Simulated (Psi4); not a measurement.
**A workflow on CuCl (cuprous chloride)**

Aim: a geometry optimisation (singlet CuCl, CAM-B3LYP/3-21G), then a single-point energy (doublet CuCl+, UCAM-B3LYP/3-21G), then a structure relaxation (doublet CuCl+, UCAM-B3LYP/3-21G) of ClCu. 

The calculation is run with Psi4 1.11.

## 1. The molecule

CuCl has 2 atoms, charge 0, and is taken as a singlet. As SMILES, `[Cl][Cu]`. All atoms were displaced at random from a relaxed shape. The run starts from this shape.

Bond lengths: Cl1–Cu2 2.019 Å.

## 2. A structure relaxation at CAM-B3LYP/3-21G (density fitting) (run 1)

Contents of clcu.py:

```python
import psi4

psi4.set_memory(1600000000)
psi4.set_num_threads(1)
psi4.set_output_file('run.log', False)

geom = psi4.geometry("""
Cl     1.74935349    -0.59022761     0.81334946
Cu    -1.55854784     0.43776828    -0.78377714
units au
symmetry c1
""")

psi4.set_options({
    'basis': '3-21G',
})

result, w = psi4.optimize("cam-b3lyp", return_wfn=True)
print(f'cam-b3lyp energy: {result:.10f} Eh')
print(geom.to_string(dtype='xyz', units='Angstrom'))
```

Launch:

```bash
$ python clcu.py
```

run.log:

```text
[...]
  Running in c1 symmetry.
[...]
  Nuclear repulsion =  129.246385198868893
[...]
  Multiplicity = 1
[...]
  Nalpha       = 23
  Nbeta        = 23
[...]
    Number of basis functions: 42
[...]
   @DF-RKS iter   0: -2090.50798765906211   -2.09051e+03   6.34560e-04
[...]
   @DF-RKS iter   9: -2090.50865890970090    9.09495e-13   7.39386e-10 DIIS
[...]
  @DF-RKS Final Energy: -2090.50865890970090
   => Energetics <=
    Nuclear Repulsion Energy =            128.4416890649774530
    One-Electron Energy =               -3168.6019964630645518
    Two-Electron Energy =                1023.7152222784906144
    DFT Exchange-Correlation Energy =     -74.0635737901042148
    Empirical Dispersion Energy =           0.0000000000000000
    VV10 Nonlocal Energy =                  0.0000000000000000
    Total Energy =                      -2090.5086589097008982
[...]
 Multipole Moments:
 ------------------------------------------------------------------------------------
     Multipole            Electronic (a.u.)      Nuclear  (a.u.)        Total (a.u.)
 ------------------------------------------------------------------------------------
 L = 1.  Multiply by 2.5417464519 to convert [e a0] to [Debye]
 Dipole X            :         -0.0000000            0.0000000           -0.0000000
 Dipole Y            :         -0.0000000            0.0000000           -0.0000000
 Dipole Z            :         -4.2965749            2.1840896           -2.1124853
 Magnitude           :                                                    2.1124853
[...]
  -Total Gradient:
     Atom            X                  Y                   Z
    ------   -----------------  -----------------  -----------------
       1       -0.000000000001    -0.000000000000    -0.000091293970
       2        0.000000000001     0.000000000000     0.000008406960
[...]
    Final optimized geometry and variables:
    Molecular point group: c1
    Full point group: C_inf_v
    Geometry (in Bohr), charge = 0, multiplicity = 1:
    CL           0.000000000000     0.000000000000     2.467289151143
    CU          -0.000000000000    -0.000000000000    -1.371028482243
```

On the terminal:

```text
Optimizer: Optimization complete!
cam-b3lyp energy: -2090.5086589097 Eh
2
0 1 ClCu
Cl                    0.000000000000     0.000000000000     1.305633190918
Cu                    0.000000000000     0.000000000000    -0.725517027983
```

Run time: 5.7 s. Hardware: 1 thread of Intel Xeon 6975P-C (Granite Rapids), shared host; peak memory 0.3 GiB.

The path in brief:

```csv
step,energy from the first frame kept (eV),largest force (eV/Å)
0,0.0000,0.2080
1,-0.0010,0.1020
2,-0.0013,0.0047
```

After the run. Bond lengths: Cl1–Cu2 2.031 Å.

## 3. The doublet cation: a single-point energy at UCAM-B3LYP/3-21G (density fitting) (run 2)

Contents of clcu.inp:

```
memory 1600 MB

molecule m {
  1 2
  Cl
  Cu 1 2.03115
}

set {
  basis     3-21G
  reference uks
}

energy("cam-b3lyp")
```

Launch:

```bash
$ psi4 -i clcu.inp -o clcu.out -n 1
```

clcu.out:

```text
[...]
  Running in c2v symmetry.
[...]
  Nuclear repulsion =  128.441702907372729
[...]
  Multiplicity = 2
[...]
  Nalpha       = 23
  Nbeta        = 22
[...]
    Number of basis functions: 42
[...]
   @DF-UKS iter   1: -2087.10450668129033    1.01685e+00   1.54831e-01 ADIIS
[...]
   @DF-UKS iter  14: -2090.22430454030700   -3.89764e-09   2.94860e-07 DIIS
[...]
   @S^2 Observed:                7.516431942E-01
[...]
    Orbital Energies [Eh]
    ---------------------
    Alpha Occupied:
       1A1  -321.583295     2A1  -101.105055     3A1   -39.228050
       1B2   -34.360673     1B1   -34.360673     4A1   -34.319543
       5A1    -9.676447     6A1    -7.449957     2B2    -7.439050
       2B1    -7.439050     7A1    -4.872670     3B2    -3.366381
       3B1    -3.366381     8A1    -3.291678     9A1    -1.120079
       1A2    -0.833910    10A1    -0.786971     4B1    -0.764437
       4B2    -0.764437    11A1    -0.761245    12A1    -0.649257
       5B1    -0.598488     5B2    -0.598488
    Alpha Virtual:
      13A1    -0.359425     6B2    -0.198359     6B1    -0.198359
[...]
  @DF-UKS Final Energy: -2090.22430454030700
   => Energetics <=
    Nuclear Repulsion Energy =            128.4417029073727292
    One-Electron Energy =               -3150.1465081012729570
    Two-Electron Energy =                1005.2387388700774409
    DFT Exchange-Correlation Energy =     -73.7582382164842585
    Empirical Dispersion Energy =           0.0000000000000000
    VV10 Nonlocal Energy =                  0.0000000000000000
    Total Energy =                      -2090.2243045403070028
[...]
 Multipole Moments:
 ------------------------------------------------------------------------------------
     Multipole            Electronic (a.u.)      Nuclear  (a.u.)        Total (a.u.)
 ------------------------------------------------------------------------------------
 L = 1.  Multiply by 2.5417464519 to convert [e a0] to [Debye]
 Dipole X            :          0.0000000            0.0000000            0.0000000
 Dipole Y            :          0.0000000            0.0000000            0.0000000
 Dipole Z            :          4.8256941           -2.1840893            2.6416047
 Magnitude           :                                                    2.6416047
[...]
```

Run time: 2.7 s. Hardware: 1 thread of Intel Xeon 6975P-C (Granite Rapids), shared host; peak memory 0.27 GiB.

## 4. The doublet cation: a structure relaxation at UCAM-B3LYP/3-21G (density fitting) (run 3)

Contents of calc.inp:

```
memory 1600 mb

molecule mol {
  1 2
  Cl     0.932768    -0.314526     0.433810
  Cu    -0.828665     0.232874    -0.416648
  symmetry c1
}

set basis 3-21G
set reference uks

energy_value, wavefunction = optimize("cam-b3lyp", return_wfn=True)
```

Launch:

```bash
$ psi4 -n 1 calc.inp calc.out
```

calc.out:

```text
Psi4 1.11 release

gradient() will perform analytic gradient computation.

   => Loading Basis Set <=

    Name: 3-21G
    Role: ORBITAL
    Keyword: BASIS

         ---------------------------------------------------------
                                   SCF
                              UKS Reference
                        1 Threads,   1525 MiB Core
         ---------------------------------------------------------

  ==> Geometry <==

    Molecular point group: c1
    Full point group: C_inf_v

    Geometry (in Angstrom), charge = 1, multiplicity = 2:

[... 154 lines left out ...]
   @DF-UKS iter   7: -2090.21046063145968   -4.17388e-02   4.27337e-03 DIIS/ADIIS
[... 82 lines left out ...]
    Two-Electron Energy =                1005.2387536000746877
[... 278 lines left out ...]
   @DF-UKS iter   8: -2090.22506378706930   -2.63753e-10   7.26709e-08 DIIS
[... 136 lines left out ...]
	Measures of convergence in internal coordinates in au.
[... 108 lines left out ...]
   @DF-UKS iter  95: -2090.22518714673697   -6.36646e-10   2.52940e-07 DIIS
[... 182 lines left out ...]
	   Step    Total Energy     Delta E     Max Force     RMS Force      Max Disp      RMS Disp
[... 104 lines left out ...]
   @DF-UKS iter 100: -2090.22518821357517    2.33376e-09   2.33669e-08 DIIS
[... 1 line left out ...]
PsiException: Could not converge SCF iterations in 100 iterations.

  Failed to converge.

psi4.driver.p4util.exceptions.SCFConvergenceError: Could not converge SCF iterations in 100 iterations.

Printing out the relevant lines from the Psithon --> Python processed input file:
      symmetry c1
    ""","mol")
    core.IO.set_default_namespace("mol")
    core.set_global_option("BASIS", "3-21G")
    core.set_global_option("REFERENCE", "uks")
--> energy_value, wavefunction = optimize("cam-b3lyp", return_wfn=True)

!-------------------------------------------------------!
!                                                       !
!  Could not converge SCF iterations in 100 iterations. !
!                                                       !
!-------------------------------------------------------!

    Psi4 run time: 0:00:21.75

[set-up sections that repeat, and orbital energies of the middle runs, are left out above]
```

Wall time 23 s (1 thread of Intel Xeon 6975P-C (Granite Rapids), shared host); peak memory 0.3 GiB.

No converged result was reached.

## 5. Outcome

| quantity | value |
| --- | --- |
| run 1, CAM-B3LYP/3-21G: total energy at the end | -2090.50866 Eh |
| run 1, CAM-B3LYP/3-21G: dipole moment | 5.37 D |
| run 1, CAM-B3LYP/3-21G: HOMO energy | -6.72 eV |
| run 1, CAM-B3LYP/3-21G: LUMO energy | -1.05 eV |
| run 1, CAM-B3LYP/3-21G: HOMO–LUMO gap | 5.66 eV |
| run 1, CAM-B3LYP/3-21G: bond length | 2.031 Å |
| doublet cation, run 2: total energy | -2090.22430 Eh |
| doublet cation, run 2: HOMO energy (highest over α and β) | -16.26 eV |
| doublet cation, run 2: LUMO energy (lowest over α and β) | -10.19 eV |
| doublet cation, run 2: ⟨S²⟩ | 0.752 |
| doublet cation, run 3 | no result (not converged) |

What this shows: The optimisation (run 1, CAM-B3LYP/3-21G) took 3 steps and changed the energy by -0.001 eV. 1 of the 3 runs did not end normally.
